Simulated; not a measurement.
# Ba: candidate structures, part 3 of 3

Aim: relax 2 candidate structures of Ba by the same steps and rank them by energy.

DFT PBE, scalar-relativistic, plane waves, PAW.

## 8. The relaxation (candidate B)

The input, input.yaml:

```yaml
crystal:
  lattice:
    - [3.5467036111, 2.0476902846, 1.4862060942]
    - [-3.5467036111, 2.0476902846, 1.4862060942]
    - [0.0, -4.0953805692, 1.4862060942]
  atoms:
    - { symbol: Ba, position: [0.5, 0.5, 0.5] }
basis:
  ecutwfc: 420
kpoints:
  mp_grid: { grid: [15, 15, 15] }
hamiltonian:
  xc: pbe
scf:
  occupations: { method: gaussian, width: 0.1 }
output:
  forces: true
  stress: true
  eigenvalues: true
relax:
  adjacent_minimum: "off"
  f_tol: 0.01
  max_steps: 80
  cell: { stress_tol: 0.05 }
```

What it wrote:

```text
Warning: RAYON_NUM_THREADS=1 ignored (pool sized by the plan → 1); use --threads N
Engine: dft, x86_64-unknown-linux-gnu
Pseudopotentials: kind: paw
Pseudopotential: Ba, paw, valence charge 10, recommended cutoff 420 eV (normal), Ba.paw
Functional definition: PBE
  parameter kappa = 0.804
  parameter beta = 0.06672455060314922
  exchange = pbe_x(kappa = kappa, mu = beta*pi^2/3)
  correlation = pbe_c(beta = beta)
Crystal: 1 atoms, lattice volume = 64.762 Å³
Basis set: ecut = 420 eV, 1265 PW (Γ), exchange–correlation on 60×60×60 points (8 copies of the dense FFT grid, shifted against one another)
Bands: 9, of which v1, the nominal top of the filled ones, is band 5 counted from 1 (4 counted from 0)
Symmetry: 12 space group operations
Space group: R-3m (ITA 166), of the structure as read, at distance tolerance 4.0e-5 Å
k-points: 344 of 3375
Non-local potential: Ba, projectors of the file, l = 0: 3, l = 1: 2, l = 2: 2, l = 3: 2
PAW form: soft (Blöchl's): semilocal exchange-correlation on the pseudo side does not see the compensation charge
PAW one-centre angular grid: Ba, 194 points (default); XC on 64 Gauss nodes
Initial density: superposition of atomic densities (neutral atoms: chi_scale 0, normalization atom), corrected by the library's trained network
Initial wavefunctions: pseudopotential atomic-orbital guess
Functional: x = pbe(κ = 0.804, μ = 0.2195149727645171), c = pbe(β = 0.06672455060314922)
SCF iter   1: F=—  HF=-5949.540699 eV  |F-HF|=—  |Δ(HF+E_count)|=         —  Δρ=9.41e-4  dr2=8.73e-4  ethr=1.77e-3  ⟨swp⟩=7.7  Hψ=30897  notcnv=0
preconditioner: auto → Kerker (q_TF=auto, 1.998 Å⁻¹)  [metal: Δε(μ)=0.018 eV  Ē_g=2.741 eV  σ=0.100 eV  W_gap=0.10  n_scr=12 (ndim 8)  ℏωp=6.5 eV  f_vac=0.000  D(μ)=1.21/eV (n_scr^D=12)]
SCF iter   2: F=—  HF=-5949.540686 eV  |F-HF|=—  |Δ(HF+E_count)|=   1.31e-5  Δρ=6.61e-4  dr2=4.48e-4  ethr=8.73e-6  ⟨swp⟩=2.2  Hψ=6948  notcnv=0
SCF iter   3: F=—  HF=-5949.540682 eV  |F-HF|=—  |Δ(HF+E_count)|=   4.33e-6  Δρ=1.10e-4  dr2=9.42e-6  ethr=4.48e-6  ⟨swp⟩=2.9  Hψ=4787  notcnv=0
SCF iter   4: F=—  HF=-5949.540684 eV  |F-HF|=—  |Δ(HF+E_count)|=   2.35e-6  Δρ=5.09e-5  dr2=9.12e-7  ethr=9.42e-8  ⟨swp⟩=2.4  Hψ=4844  notcnv=0
iter 5 did not close the SCF: its close was put off for the readings that it lacked (scf_convergence_deferred on its scf_iter line)
SCF iter   5: F=-5949.540685 eV  HF=-5949.540685 eV  |F-HF|=2.12e-8  |Δ(HF+E_count)|=   9.40e-7  Δρ=6.98e-6  dr2=3.52e-8  ethr=9.12e-9  ⟨swp⟩=2.1  Hψ=4512  notcnv=0
SCF iter   6: F=-5949.540685 eV  HF=-5949.540685 eV  |F-HF|=1.51e-9  |Δ(HF+E_count)|=   2.45e-8  Δρ=1.38e-6  dr2=1.39e-9  ethr=3.52e-10  ⟨swp⟩=3.2  Hψ=12266  notcnv=0
SCF 1 converged in 6 iterations: F = -5949.540685 eV  dr2 = 1.39e-9
relax step   1: F+E_penalty+E_count = -5949.54068509 eV  Δ(F+E_penalty+E_count) = +0.000e0 eV  max|allowed force component| = 0.000e0 eV/Å  Δτ_max = 0.0000 Å  P = -0.201 GPa  Ω = 64.762 Å³  (6 SCF iters, dr2 threshold 1.00e-7 eV, accepted)
Crystal: 1 atoms, lattice volume = 64.388 Å³
Initial density: handed on by an earlier stage of this run
Initial wavefunctions: those handed on with the density
iter 1 solved again at ethr=1.73e-7 eV; its pass at ethr=3.10e-3 eV (dr2=1.73e-5 eV) is discarded
SCF iter   1: F=—  HF=-5949.541915 eV  |F-HF|=—  |Δ(HF+E_count)|=         —  Δρ=1.12e-4  dr2=7.67e-6  ethr=1.73e-7  ⟨swp⟩=3.0  Hψ=34877  notcnv=0
preconditioner: auto → Kerker (q_TF=auto, 2.000 Å⁻¹)  [metal: Δε(μ)=0.018 eV  Ē_g=2.745 eV  σ=0.100 eV  W_gap=0.10  n_scr=12 (ndim 8)  ℏωp=6.5 eV  f_vac=0.000  D(μ)=1.21/eV (n_scr^D=12)]
SCF iter   2: F=—  HF=-5949.541917 eV  |F-HF|=—  |Δ(HF+E_count)|=   1.56e-6  Δρ=6.84e-5  dr2=2.83e-6  ethr=7.67e-8  ⟨swp⟩=1.0  Hψ=3102  notcnv=0
SCF iter   3: F=-5949.541919 eV  HF=-5949.541919 eV  |F-HF|=4.05e-8  |Δ(HF+E_count)|=   1.56e-6  Δρ=6.99e-6  dr2=2.76e-8  ethr=1.00e-9  ⟨swp⟩=5.1  Hψ=21150  notcnv=0
SCF 2 converged in 3 iterations: F = -5949.541919 eV  dr2 = 2.76e-8
relax step   2: F+E_penalty+E_count = -5949.54191858 eV  Δ(F+E_penalty+E_count) = -1.233e-3 eV  max|allowed force component| = 0.000e0 eV/Å  Δτ_max = 0.0000 Å  P = -0.155 GPa  Ω = 64.388 Å³  energy of the carried Pulay correction = +3.096e-6 eV  (3 SCF iters, dr2 threshold 1.00e-7 eV, accepted)
Crystal: 1 atoms, lattice volume = 63.180 Å³
Basis set: ecut = 420 eV, 1253 PW (Γ), exchange–correlation on 60×60×60 points (8 copies of the dense FFT grid, shifted against one another)
iter 1 solved again at ethr=1.14e-6 eV; its pass at ethr=3.10e-3 eV (dr2=1.14e-4 eV) is discarded
SCF iter   1: F=—  HF=-5949.543434 eV  |F-HF|=—  |Δ(HF+E_count)|=         —  Δρ=3.67e-4  dr2=8.35e-5  ethr=1.14e-6  ⟨swp⟩=2.5  Hψ=36693  notcnv=0
preconditioner: auto → Kerker (q_TF=auto, 2.007 Å⁻¹)  [metal: Δε(μ)=0.036 eV  Ē_g=2.776 eV  σ=0.100 eV  W_gap=0.20  n_scr=12 (ndim 8)  ℏωp=6.6 eV  f_vac=0.000  D(μ)=1.19/eV (n_scr^D=12)]
SCF iter   2: F=—  HF=-5949.543449 eV  |F-HF|=—  |Δ(HF+E_count)|=   1.43e-5  Δρ=2.24e-4  dr2=3.15e-5  ethr=8.35e-7  ⟨swp⟩=1.0  Hψ=3096  notcnv=0
SCF iter   3: F=—  HF=-5949.543462 eV  |F-HF|=—  |Δ(HF+E_count)|=   1.38e-5  Δρ=2.67e-5  dr2=3.48e-7  ethr=3.15e-7  ⟨swp⟩=2.8  Hψ=4780  notcnv=0
SCF iter   4: F=-5949.543463 eV  HF=-5949.543463 eV  |F-HF|=6.56e-9  |Δ(HF+E_count)|=   3.32e-7  Δρ=7.57e-6  dr2=3.13e-8  ethr=1.00e-9  ⟨swp⟩=7.5  Hψ=21519  notcnv=0
SCF 3 converged in 4 iterations: F = -5949.543463 eV  dr2 = 3.13e-8
relax step   3: F+E_penalty+E_count = -5949.54346264 eV  Δ(F+E_penalty+E_count) = -1.544e-3 eV  max|allowed force component| = 0.000e0 eV/Å  Δτ_max = 0.0000 Å  P = +0.004 GPa  Ω = 63.180 Å³  energy of the carried Pulay correction = +1.323e-5 eV  (4 SCF iters, dr2 threshold 1.00e-7 eV, accepted)
Initial wavefunctions: pseudopotential atomic-orbital guess (no wavefunctions were taken with the density)
iter 1 solved again at ethr=1.00e-8 eV; its pass at ethr=3.10e-3 eV (dr2=1.00e-6 eV) is discarded
SCF iter   1: F=—  HF=-5949.543449 eV  |F-HF|=—  |Δ(HF+E_count)|=         —  Δρ=1.00e-5  dr2=3.01e-8  ethr=1.00e-8  ⟨swp⟩=3.3  Hψ=41983  notcnv=0
preconditioner: auto → Kerker (q_TF=auto, 2.007 Å⁻¹)  [metal: Δε(μ)=0.037 eV  Ē_g=2.775 eV  σ=0.100 eV  W_gap=0.21  n_scr=12 (ndim 8)  ℏωp=6.6 eV  f_vac=0.000  D(μ)=1.19/eV (n_scr^D=12)]
SCF iter   2: F=—  HF=-5949.543449 eV  |F-HF|=—  |Δ(HF+E_count)|=   3.38e-7  Δρ=5.83e-6  dr2=1.19e-8  ethr=3.01e-10  ⟨swp⟩=2.0  Hψ=4627  notcnv=0
SCF iter   3: F=—  HF=-5949.543449 eV  |F-HF|=—  |Δ(HF+E_count)|=   1.67e-8  Δρ=7.96e-7  dr2=4.93e-10  ethr=1.19e-10  ⟨swp⟩=2.8  Hψ=4808  notcnv=0
SCF iter   4: F=—  HF=-5949.543449 eV  |F-HF|=—  |Δ(HF+E_count)|=  5.17e-10  Δρ=1.37e-7  dr2=2.23e-11  ethr=4.93e-12  ⟨swp⟩=2.5  Hψ=3978  notcnv=0
SCF iter   5: F=-5949.543449 eV  HF=-5949.543449 eV  |F-HF|=1.82e-12  |Δ(HF+E_count)|=  6.37e-12  Δρ=5.07e-8  dr2=2.90e-12  ethr=1.00e-12  ⟨swp⟩=6.0  Hψ=13640  notcnv=0
SCF 4 converged in 5 iterations: F = -5949.543449 eV  dr2 = 2.90e-12
relax step   4: F+E_penalty+E_count = -5949.54344863 eV  Δ(F+E_penalty+E_count) = +1.402e-5 eV  max|allowed force component| = 0.000e0 eV/Å  Δτ_max = 0.0000 Å  P = +0.004 GPa  Ω = 63.180 Å³  stress off target by 3.74e-2 GPa  SCF on the basis re-selected at this cell (its energy is not comparable with the rows above)  (5 SCF iters)
basis re-selected at this cell: Δ(F+E_penalty+E_count) = +1.402e-5 eV, ΔP = +0.000 GPa vs the last step (what re-selecting the basis moved, of the pressure what is left beyond the Pulay correction that the steps carried, after the strain that the cell walked since its last selection, with what the two solves' SCF thresholds leave and, on support functions, any second-order correction that the steps lacked; it is no measure of the basis error at this ecutwfc). This SCF's stress stands 3.74e-2 GPa from its target on what of the cell is left free (relax.cell.stress_tol is 5.00e-2 GPa) and its largest allowed force component is 0.00e0 eV/Å (relax.f_tol is 1.00e-2 eV/Å): within both
SCF converged after 5 iterations
Free energy (F): -5949.543449 eV
Harris-Foulkes:  -5949.543449 eV  (|F-HF|=1.82e-12)
Internal energy: -5949.537518 eV  (E = F + TS)
E sigma→0 (E₀):  -5949.540483 eV
Entropy (-TS):   -0.005930 eV (-5.930 meV/atom)
Fermi energy:    5.805764 eV
--- Per-component energies (eV) ---
  E_band       = -85.158235
  E_kinetic    = 166.358399
  E_local      = -377.757010  (includes V_loc(G=0)·N_el)
  E_nonlocal   = 57.092460
  E_hartree    = 119.231095
  E_xc         = -166.488995
  E_vxc        = -133.548088  (∫ρ·V_xc dr)
  E_paw        = -5225.824806  (= ΣΔE_a)
  E_vpaw       = -35.766187  (= ΣTr[D̂ρ^β])
  E_aug_tail   = -0.000002  (compensation charges beyond the density's cutoff)
  E_ewald      = -522.148661
  E_smearing   = -0.005930  (= −TS)
  E_closure    = 0.000000  (closes the sum)
  Σ components = -5949.543449   (vs F -5949.543449, Δ=0.00e0)
--- Forces (eV/Å), atoms counted from 1 ---
  atom   1  Ba     0.00000000     0.00000000    -0.00000000
  max |Σ_I F_I| component: 2.10e-30 eV/Å
--- Stress (GPa, compression-positive) ---
       -0.012383      -0.000000      -0.000000
       -0.000000      -0.012383      -0.000000
       -0.000000      -0.000000       0.037360
  P = ⅓ Tr σ = 0.0042 GPa (0.042 kbar)
--- Band table (eV; the first three rows and the last of 344) ---
  k-point 0: bands = ["-23.0596", "-8.0132", "-8.0132", "-8.0115", "3.0734", "7.6356", "7.6531", "7.6531", "9.0440"]
  k-point 1: bands = ["-23.0578", "-8.0334", "-8.0192", "-8.0133", "3.1569", "7.5787", "7.6075", "7.7221", "8.8946"]
  k-point 2: bands = ["-23.0525", "-8.0927", "-8.0376", "-8.0136", "3.3971", "7.3898", "7.4476", "7.9590", "8.6978"]
  k-point 343: bands = ["-22.9857", "-8.3305", "-8.3258", "-8.3242", "5.3012", "5.3065", "9.5701", "9.5781", "9.7238"]
--- Relaxed structure (3 steps of the walk, 3 accepted, 1 SCFs on fresh bases) ---
  F+E_penalty+E_count = -5949.54344863 eV   max|allowed force component| = 0.000e0 eV/Å   (the final SCF, on the basis selected at the relaxed cell)
  cell:  # Å, volume = 63.1803 Å³
    - [3.5511339040309116, 2.0502481154206533, 1.4462951504889987]
    - [-3.5511339040309116, 2.0502481154206533, 1.4462951504889987]
    - [-2.8165972879493494e-18, -4.100496230841307, 1.4462951504889987]
  atoms:
    - { symbol: Ba, position: [0.5, 0.5, 0.5] }
```

Run time: 53 s. Hardware: 1 thread of an x86-64 CPU, shared host; peak memory 0.59 GiB.

The steps of the relaxation:

```csv
step,energy from step 1 (eV/cell),largest force component (eV/Å),pressure (GPa),volume (Å³)
1,0.0000,0.0000,-0.20,64.76
2,-0.0012,0.0000,-0.15,64.39
3,-0.0028,0.0000,0.00,63.18
4,-0.0028,0.0000,0.00,63.18
```

Step 1 is the start. Step 4 repeats the geometry before it on a plane-wave basis chosen anew for that cell, so its energy need not be comparable with the rows above.

Lengths and angles in the start's conventional setting:

|  | before | after | change |
| --- | --- | --- | --- |
| a (Å) | 7.093 | 7.102 | +0.1 % |
| b (Å) | 7.093 | 7.102 | +0.1 % |
| c (Å) | 4.459 | 4.339 | -2.7 % |
| volume (Å³/atom) | 64.76 | 63.18 | -2.4 % |
| shortest distance (Å) | 4.357 | 4.339 | -0.4 % |
| space group (0.01 Å) | R-3m | Im-3m | changed |

Forces and stress were held to the start's 12 operations: a distortion of lower symmetry was not tested.

## 9. Ranking

The summary covers parts 1 to 3. Changes of volume or cell count from the first structure of part 1.

Rows marked E are candidates relaxed earlier by the same steps.

| candidate | start | space group at the end | atoms | volume (Å³/atom) | energy above the lowest (meV/atom) | gap on the mesh (eV) |
| --- | --- | --- | --- | --- | --- | --- |
| B | trigonal selenium type (P3_121, No. 152) | Im-3m | 1 | 63.18 | 0.0 | 0.00 |
| A | omega type (P6/mmm, No. 191) | P6/mmm | 3 | 64.01 | 52.5 | 0.00 |
| E1 | beta-tin type (I4_1/amd, No. 141) | I4_1/amd | 2 | 60.27 | 172.7 | 0.00 |
| E2 | diamond type (Fd-3m, No. 227) | Fd-3m | 2 | 56.56 | 952.7 | 0.00 |

What this shows: B (Im-3m) is lowest, 53 meV/atom under A. Other structures, not tried here, may lie lower. Candidate B ended in another space group than at the start: P3_121 to Im-3m.
